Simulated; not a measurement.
# PdRhO2: the cost of one run

Method: DFT PBEsol, scalar-relativistic, plane waves, PAW.

3 further runs of the same task are left out: 3 set aside as unsound or not needed.

### 1 The structure to begin with

Symmetry: R-3m, No. 166, trigonal system. The conventional cell has a = 2.815 Å, b = 2.815 Å, c = 17.622 Å, α = 90.00°, β = 90.00°, γ = 120.00°. Co (site symmetry -3m) has 6 O at 1.88 Å as nearest neighbours. Pd (site symmetry -3m) is surrounded by 2 O at 1.98 Å. O (site symmetry 3m) has 3 Co at 1.88 Å and 1 Pd at 1.98 Å as nearest neighbours.

As a file:

```cif
data_structure
_symmetry_space_group_name_H-M 'R-3m:H'
_symmetry_Int_Tables_number 166
_cell_length_a 2.8149
_cell_length_b 2.8149
_cell_length_c 17.6225
_cell_angle_alpha 90.000
_cell_angle_beta 90.000
_cell_angle_gamma 120.000
_cell_volume 120.93
loop_
_atom_site_label
_atom_site_type_symbol
_atom_site_symmetry_multiplicity
_atom_site_Wyckoff_symbol
_atom_site_fract_x
_atom_site_fract_y
_atom_site_fract_z
_atom_site_occupancy
Co1 Co 3 b 0.66667 0.33333 0.83333 1
Pd1 Pd 3 a 0.00000 0.00000 0.00000 1
O1 O 6 c 0.33333 0.66667 0.77924 1
```

This cell was relaxed beforehand with the same method: volume 10.08 Å³/atom, gap on the mesh none (metal).

### 2 The substitution Co → Rh

The start of PdRhO2: fractional positions of relaxed CoPdO2, cell scaled by 1.026, a guess from tabulated radii. Atoms that may carry a moment start with parallel spins.

### 3 Quick check of gap, pressure and forces (PdRhO2)

File input.yaml:

```yaml
crystal:
  lattice:
    - [1.4436004822, 0.833463127, 6.0249674342]
    - [-1.4436004822, 0.833463127, 6.0249674342]
    - [0.0, -1.6669262539, 6.0249674343]
  atoms:
    - { symbol: Rh, position: [0.5, 0.5, 0.5], spin: 1.0 }
    - { symbol: Pd, position: [0.0, 0.0, 0.0] }
    - { symbol: O, position: [0.1125747499, 0.1125747499, 0.1125747499] }
    - { symbol: O, position: [0.8874252501, 0.8874252501, 0.8874252501] }
basis:
  ecutwfc: 420
kpoints:
  mp_grid: { grid: [6, 6, 6] }
hamiltonian:
  xc: pbesol
scf:
  occupations: { method: gaussian, width: 0.1 }
  lower_state_search: "off"
output:
  forces: true
  stress: true
  eigenvalues: true
  populations: true
magnetization:
  spin_polarized: true
```

Run with:

```console
$ dft run input.yaml --threads 1 --pin off --max-ram 2560MiB --backend cpu --events-out ev --progress --plain --runs-dir out
```

What time and memory should one allow on 1 thread of Intel Xeon Platinum 8375C at 2.90GHz (Ice Lake), shared host?

About 13 s, with a peak of 0.41 GiB.
